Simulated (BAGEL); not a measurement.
**A workflow on CH2ClNSi (SMILES N#C[SiH2]Cl)**

Aim: a series of 15 runs (B3LYP/def2-SV(P), RI-MP2/def2-SV(P)) of CH2ClNSi. 

Program for the calculation: BAGEL 1.2.2.

1 further run of the same task is left out (set aside as unsound or not needed).

## (1) The molecule

CH2ClNSi: 6 atoms, total charge 0, spin state singlet. SMILES: `N#C[SiH2]Cl`. One bond was lengthened or shortened from a relaxed shape.

Bond lengths: N1–C2 1.152 Å, C2–Si3 1.845 Å, Si3–Cl4 1.729 Å, Si3–H5 1.475 Å, Si3–H6 1.475 Å. Angles: N1–C2–Si3 179.0°, C2–Si3–Cl4 108.3°, C2–Si3–H5 107.7°, C2–Si3–H6 107.7°, Cl4–Si3–H5 110.1°, Cl4–Si3–H6 110.1°, H5–Si3–H6 112.8°.

## (2) The energy at B3LYP/def2-SV(P) (density fitting with svp-jkfit) (run 1)

dft.json

```json
{ "bagel": [

{
  "title": "molecule",
  "basis": "def2-sv_p_.json",
  "df_basis": "svp-jkfit",
  "angstrom": false,
  "geometry": [
    { "atom": "N", "xyz": [     0.83654018,    -4.16048151,     1.40265489 ] },
    { "atom": "C", "xyz": [     0.25658323,    -2.20612675,     0.64109526 ] },
    { "atom": "Si", "xyz": [    -0.62006072,     0.94744821,    -0.56001467 ] },
    { "atom": "Cl", "xyz": [    -3.57309416,     0.73396963,    -1.94320537 ] },
    { "atom": "H", "xyz": [     1.27779123,     1.68670907,    -2.46240196 ] },
    { "atom": "H", "xyz": [    -0.70377558,     2.68920878,     1.61392627 ] }
  ]
},

{
  "title": "ks",
  "xc_func": "b3lyp",
  "charge": 0
},

{
  "title": "print",
  "file": "orbitals.molden",
  "orbitals": true
}

]}
```

The basis set def2-SV(P) is read from a file made from the Basis Set Exchange's data (not shown).

Command:

```
$ BAGEL_NUM_THREADS=1 BAGEL dft.json > dft.out
```

Standard output:

```text
* using 1 threads per process

  ===============================================================
  ===============================================================

  *** Geometry ***

  { "atom" : "N", "xyz" : [      0.836540,     -4.160482,      1.402655 ] },
  { "atom" : "C", "xyz" : [      0.256583,     -2.206127,      0.641095 ] },
  { "atom" : "Si", "xyz" : [     -0.620061,      0.947448,     -0.560015 ] },
  { "atom" : "Cl", "xyz" : [     -3.573094,      0.733970,     -1.943205 ] },
  { "atom" : "H", "xyz" : [      1.277791,      1.686709,     -2.462402 ] },
  { "atom" : "H", "xyz" : [     -0.703776,      2.689209,      1.613926 ] },

  Number of auxiliary basis functions:      444

  Since a DF basis is specified, we compute 2- and 3-index integrals:
    o Being stored without compression. Storage requirement is 0.016 GB

  Number of basis functions:       68
  Number of electrons      :       46

    * METHOD: MOLECULE                             0.13

  *** Kohn-Sham DFT ***

    * Removing 10307 points whose weight is below 1.00e-10
    * Grid points: 79129

  === Nuclear Repulsion ===
   189.7161828027

       - DIIS with orbital gradients will be used.

  === KS iteration (b3lyp / def2-sv_p_.json) ===
      0       -785.86187182          0.14441985           0.21
      1       -551.35612019          0.29175601           0.19
      2       -680.85475275          0.09991867           0.19
      3       -772.63314010          0.17259201           0.19
      4       -787.33045535          0.15239362           0.19
      5       -798.43894866          0.17403462           0.19
      6       -798.65715566          0.17421264           0.19
      7       -796.80782254          0.16057286           0.19
      8       -781.75856090          0.14490420           0.19
      9       -822.55384505          0.14748453           0.19
     10       -836.02588587          0.09528463           0.19
     11       -842.93988711          0.03565235           0.19
     12       -842.99825753          0.03609586           0.19
     13       -843.31865089          0.01790813           0.19
     14       -843.42134571          0.00658606           0.19
     15       -843.43067170          0.00349913           0.19
     16       -843.43715566          0.00034981           0.19
     17       -843.43721883          0.00004438           0.19
     18       -843.43721963          0.00001555           0.19
     19       -843.43721970          0.00000387           0.19
     20       -843.43721970          0.00000083           0.19
     21       -843.43721970          0.00000092           0.19
     22       -843.43721970          0.00000018           0.19
     23       -843.43721970          0.00000005           0.19
     24       -843.43721970          0.00000001           0.19
     25       -843.43721970          0.00000000           0.19
    * SCF iteration converged.

    * Permanent dipole moment:
           (    0.467581,    -1.105618,     0.498674) a.u.

    * METHOD: KS                                   5.26

    * METHOD: PRINT                                0.01

  ===============================================================
```

Run time: 5.7 s. Hardware: 1 thread of Arm Neoverse V2, shared host; peak memory 0.29 GiB.

## (3) Bond 4-3 at 2.034 A: a single-point energy at RI-MP2/def2-SV(P) (density fitting with svp-jkfit) (run 2)

calc.json

```json
{ "bagel": [

{
  "title": "molecule",
  "basis": "def2-sv_p_.json",
  "df_basis": "svp-jkfit",
  "angstrom": "false",
  "geometry": [
    { "atom": "N", "xyz": [     1.35754334,    -4.12281738,     1.64669034 ] },
    { "atom": "C", "xyz": [     0.77758640,    -2.16846262,     0.88513071 ] },
    { "atom": "Si", "xyz": [    -0.09905755,     0.98511234,    -0.31597922 ] },
    { "atom": "Cl", "xyz": [    -3.57309416,     0.73396963,    -1.94320537 ] },
    { "atom": "H", "xyz": [     1.79879439,     1.72437320,    -2.21836651 ] },
    { "atom": "H", "xyz": [    -0.18277242,     2.72687291,     1.85796172 ] }
  ]
},

{ "title": "hf" },

{ "title": "mp2", "ncore": 12 }

]}
```

The basis set def2-SV(P) is read from a file made from the Basis Set Exchange's data (not shown).

Command:

```
$ BAGEL_NUM_THREADS=1 BAGEL calc.json > calc.out
```

Standard output:

```text
* using 1 threads per process

  ===============================================================
  ===============================================================

  *** Geometry ***

  { "atom" : "N", "xyz" : [      1.357543,     -4.122817,      1.646690 ] },
  { "atom" : "C", "xyz" : [      0.777586,     -2.168463,      0.885131 ] },
  { "atom" : "Si", "xyz" : [     -0.099058,      0.985112,     -0.315979 ] },
  { "atom" : "Cl", "xyz" : [     -3.573094,      0.733970,     -1.943205 ] },
  { "atom" : "H", "xyz" : [      1.798794,      1.724373,     -2.218367 ] },
  { "atom" : "H", "xyz" : [     -0.182772,      2.726873,      1.857962 ] },

  Number of auxiliary basis functions:      444

  Since a DF basis is specified, we compute 2- and 3-index integrals:
    o Being stored without compression. Storage requirement is 0.016 GB

  Number of basis functions:       68
  Number of electrons      :       46

    * METHOD: MOLECULE                             0.13

  *** RHF ***

  === Nuclear Repulsion ===
   175.8572722804

      * DIIS with orbital gradients will be used.

  === RHF iteration (def2-sv_p_.json) ===
      0       -841.48297552          0.02017117           0.04
      1       -841.55312392          0.01774817           0.04
      2       -841.64411491          0.00205765           0.04
      3       -841.64624506          0.00067898           0.04
      4       -841.64646764          0.00010190           0.04
      5       -841.64647619          0.00003154           0.04
      6       -841.64647677          0.00000914           0.04
      7       -841.64647681          0.00000213           0.04
      8       -841.64647681          0.00000107           0.04
      9       -841.64647681          0.00000024           0.04
     10       -841.64647681          0.00000014           0.04
     11       -841.64647681          0.00000005           0.04
     12       -841.64647681          0.00000001           0.04
     13       -841.64647681          0.00000000           0.04
    * SCF iteration converged.

    * Permanent dipole moment:
           (   -0.082248,    -1.206969,     0.256234) a.u.

    * METHOD: HF                                   0.63

  *** RHF ***

  === Nuclear Repulsion ===
   175.8572722804

      * DIIS with orbital gradients will be used.

  === RHF iteration (def2-sv_p_.json) ===
      0       -841.64647681          0.00000000           0.04
    * SCF iteration converged.

    * Permanent dipole moment:
           (   -0.082248,    -1.206969,     0.256234) a.u.

  === DF-MP2 calculation ===

    * freezing 12 orbitals
    * 3-index integral transformation done
    * assembly done

      MP2 correlation energy:   -0.4869677210      0.02

      MP2 total energy:       -842.1334445352

    * METHOD: MP2                                  0.09

  ===============================================================
```

It took 1 s on 1 thread of Arm Neoverse V2, shared host; peak memory 0.15 GiB.

Runs 3 to 4 aren't shown in full; the table further down has their settings and results.

## (4) Bond 4-3 at 2.340 A: a single-point energy at B3LYP/def2-SV(P) (density fitting with svp-jkfit) (run 5)

job.json

```json
{ "bagel" : [

{
  "title" : "molecule",
  "basis" : "def2-sv_p_.json",
  "df_basis" : "svp-jkfit",
  "geometry" : [
    { "atom" : "N", "xyz" : [     1.87871658,    -4.08514191,     1.89080705 ] },
    { "atom" : "C", "xyz" : [     1.29875963,    -2.13078715,     1.12924742 ] },
    { "atom" : "Si", "xyz" : [     0.42211568,     1.02278781,    -0.07186251 ] },
    { "atom" : "Cl", "xyz" : [    -3.57309416,     0.73396963,    -1.94320537 ] },
    { "atom" : "H", "xyz" : [     2.31996763,     1.76204867,    -1.97424979 ] },
    { "atom" : "H", "xyz" : [     0.33840082,     2.76454838,     2.10207843 ] }
  ]
},

{ "title" : "ks", "xc_func" : "b3lyp" },

{ "title" : "print", "file" : "orbitals.molden", "orbitals" : true }

]}
```

The basis set def2-SV(P) is read from a file made from the Basis Set Exchange's data (not shown).

Command:

```
$ BAGEL_NUM_THREADS=1 BAGEL job.json > job.out
```

Standard output:

```text
* using 1 threads per process

  ===============================================================
  ===============================================================

  *** Geometry ***

  { "atom" : "N", "xyz" : [      1.878717,     -4.085142,      1.890807 ] },
  { "atom" : "C", "xyz" : [      1.298760,     -2.130787,      1.129247 ] },
  { "atom" : "Si", "xyz" : [      0.422116,      1.022788,     -0.071863 ] },
  { "atom" : "Cl", "xyz" : [     -3.573094,      0.733970,     -1.943205 ] },
  { "atom" : "H", "xyz" : [      2.319968,      1.762049,     -1.974250 ] },
  { "atom" : "H", "xyz" : [      0.338401,      2.764548,      2.102078 ] },

  Number of auxiliary basis functions:      444

  Since a DF basis is specified, we compute 2- and 3-index integrals:
    o Being stored without compression. Storage requirement is 0.016 GB

  Number of basis functions:       68
  Number of electrons      :       46

    * METHOD: MOLECULE                             0.13

  *** Kohn-Sham DFT ***

    * Removing 9584 points whose weight is below 1.00e-10
    * Grid points: 79852

  === Nuclear Repulsion ===
   165.1551350505

       - DIIS with orbital gradients will be used.

  === KS iteration (b3lyp / def2-sv_p_.json) ===
      0       -814.79265451          0.12707685           0.20
      1       -782.27846799          0.20119841           0.19
      2       -777.65717541          0.11882467           0.19
      3       -812.26134045          0.13284210           0.19
      4       -829.00661094          0.07323769           0.19
      5       -841.86518512          0.05820821           0.19
      6       -843.43067233          0.01148141           0.19
      7       -843.42243794          0.01279567           0.18
      8       -843.48079635          0.00389645           0.18
      9       -843.48113405          0.00375250           0.18
     10       -843.48630228          0.00089870           0.18
     11       -843.48675395          0.00014290           0.18
     12       -843.48676383          0.00005645           0.18
     13       -843.48676502          0.00001940           0.18
     14       -843.48676517          0.00000591           0.18
     15       -843.48676519          0.00000124           0.18
     16       -843.48676519          0.00000089           0.18
     17       -843.48676519          0.00000029           0.18
     18       -843.48676519          0.00000008           0.18
     19       -843.48676519          0.00000002           0.18
     20       -843.48676519          0.00000001           0.18
    * SCF iteration converged.

    * Permanent dipole moment:
           (   -0.442173,    -1.090688,     0.052768) a.u.

    * METHOD: KS                                   4.17

    * METHOD: PRINT                                0.01

  ===============================================================
```

Run time: 4.5 s. Hardware: 1 thread of Arm Neoverse V2, shared host; peak memory 0.29 GiB.

Runs 6 to 14 aren't shown in full; the table further down has their settings and results.

## (5) Bond 4-3 at 5.696 A: a single-point energy at B3LYP/def2-SV(P) (density fitting with svp-jkfit) (run 15)

input.json

```json
{ "bagel" : [

{
  "title" : "molecule",
  "basis" : "def2-sv_p_.json",
  "df_basis" : "svp-jkfit",
  "geometry" : [
    { "atom" : "N", "xyz" : [  7.61094378, -3.67075331,  4.57576205 ] },
    { "atom" : "C", "xyz" : [  7.03098683, -1.71639855,  3.81420242 ] },
    { "atom" : "Si", "xyz" : [  6.15434288,  1.43717640,  2.61309250 ] },
    { "atom" : "Cl", "xyz" : [ -3.57309416,  0.73396963, -1.94320537 ] },
    { "atom" : "H", "xyz" : [  8.05219483,  2.17643726,  0.71070521 ] },
    { "atom" : "H", "xyz" : [  6.07062801,  3.17893697,  4.78703343 ] }
  ]
},
{
  "title" : "ks",
  "xc_func" : "b3lyp"
},
{
  "title" : "print",
  "file" : "orbitals.molden",
  "orbitals" : true
}

]}
```

The basis set def2-SV(P) is read from a file made from the Basis Set Exchange's data (not shown).

Command:

```
$ BAGEL_NUM_THREADS=1 BAGEL input.json > input.out
```

Standard output:

```text
* using 1 threads per process

  ===============================================================
  ===============================================================

  *** Geometry ***

  { "atom" : "N", "xyz" : [      7.610944,     -3.670753,      4.575762 ] },
  { "atom" : "C", "xyz" : [      7.030987,     -1.716399,      3.814202 ] },
  { "atom" : "Si", "xyz" : [      6.154343,      1.437176,      2.613093 ] },
  { "atom" : "Cl", "xyz" : [     -3.573094,      0.733970,     -1.943205 ] },
  { "atom" : "H", "xyz" : [      8.052195,      2.176437,      0.710705 ] },
  { "atom" : "H", "xyz" : [      6.070628,      3.178937,      4.787033 ] },

  Number of auxiliary basis functions:      444

  Since a DF basis is specified, we compute 2- and 3-index integrals:
    o Being stored without compression. Storage requirement is 0.016 GB

  Number of basis functions:       68
  Number of electrons      :       46

    * METHOD: MOLECULE                             0.13

  *** Kohn-Sham DFT ***

    * Removing 7829 points whose weight is below 1.00e-10
    * Grid points: 81607

  === Nuclear Repulsion ===
   117.2423284534

       - DIIS with orbital gradients will be used.

  === KS iteration (b3lyp / def2-sv_p_.json) ===
      0       -825.33170890          0.12415614           0.20
      1       -807.89745191          0.13769773           0.19
      2       -747.07032929          0.06074465           0.19
      3       -673.14183737          0.22655833           0.19
      4       -681.48260638          0.17174500           0.19
      5       -809.07681504          0.14418011           0.19
      6       -816.07880570          0.11532971           0.19
      7       -682.52126048          0.16902070           0.19
      8       -683.77742586          0.08081579           0.19
      9       -691.30174003          0.13456982           0.19
     10       -815.01718702          0.09860439           0.19
     11       -816.45654435          0.09759898           0.19
     12       -815.95942200          0.09906779           0.19
     13       -816.25199939          0.09803828           0.19
     14       -683.88653557          0.07893489           0.19
     15       -815.75358412          0.10417919           0.19
[... 76 lines of this table left out ...]
     92       -683.45977808          0.10007521           0.19
     93       -820.23674649          0.07932786           0.19
     94       -821.05529917          0.08503598           0.19
     95       -821.16531254          0.08245649           0.19
     96       -821.49170113          0.07952929           0.19
     97       -824.91460873          0.04773357           0.19
     98       -746.82986607          0.05788324           0.19
     99       -826.52467961          0.10245714           0.19
    * Max iteration reached in SCF.

    * Permanent dipole moment:
           (   57.248169,   -22.891577,    33.709766) a.u.

    * METHOD: KS                                  18.99

    * METHOD: PRINT                                0.01

  ===============================================================
```

Wall time 20 s (1 thread of Arm Neoverse V2, shared host); peak memory 0.3 GiB.

The run stopped without converging.

## (6) Overview of the runs

```
run                                               level  frozen core orbitals              partner    energy (Eh)  wall time
  1   B3LYP/def2-SV(P) (density fitting with svp-jkfit)                     –  bond 4-3 at 1.729 A    -843.437220      5.7 s
  2  RI-MP2/def2-SV(P) (density fitting with svp-jkfit)                    12  bond 4-3 at 2.034 A    -842.133445        1 s
  3   B3LYP/def2-SV(P) (density fitting with svp-jkfit)                     –  bond 4-3 at 2.034 A    -843.504143      4.8 s
  4  RI-MP2/def2-SV(P) (density fitting with svp-jkfit)                    12  bond 4-3 at 2.340 A    -842.112003        1 s
  5   B3LYP/def2-SV(P) (density fitting with svp-jkfit)                     –  bond 4-3 at 2.340 A    -843.486765      4.5 s
  6  RI-MP2/def2-SV(P) (density fitting with svp-jkfit)                    12  bond 4-3 at 2.746 A    -842.057597        1 s
  7   B3LYP/def2-SV(P) (density fitting with svp-jkfit)                     –  bond 4-3 at 2.746 A  not converged       20 s
  8  RI-MP2/def2-SV(P) (density fitting with svp-jkfit)                    12  bond 4-3 at 3.255 A    -841.998363      1.1 s
  9   B3LYP/def2-SV(P) (density fitting with svp-jkfit)                     –  bond 4-3 at 3.255 A    -843.386354      5.1 s
 10  RI-MP2/def2-SV(P) (density fitting with svp-jkfit)                    12  bond 4-3 at 3.865 A    -841.952028      1.2 s
 11   B3LYP/def2-SV(P) (density fitting with svp-jkfit)                     –  bond 4-3 at 3.865 A    -843.344377      9.9 s
 12  RI-MP2/def2-SV(P) (density fitting with svp-jkfit)                    12  bond 4-3 at 4.679 A    -841.928793      1.5 s
 13   B3LYP/def2-SV(P) (density fitting with svp-jkfit)                     –  bond 4-3 at 4.679 A  not converged       19 s
 14  RI-MP2/def2-SV(P) (density fitting with svp-jkfit)                    12  bond 4-3 at 5.696 A    -841.938780      2.5 s
 15   B3LYP/def2-SV(P) (density fitting with svp-jkfit)                     –  bond 4-3 at 5.696 A  not converged       20 s
```

## (7) Outcome

| quantity | value |
| --- | --- |
| bond 4-3 at 5.696 A, run 14: total energy | -841.93878 Eh |
| bond 4-3 at 5.696 A, run 14: correlation energy (12 core orbitals frozen) | -572.9 mEh |

In words: In runs 10, 11, 12, 14 a closed-shell determinant meets a far-stretched bond, which it describes badly. All runs together took 98 s, the longest 20 s. 3 of the 15 runs did not end normally.
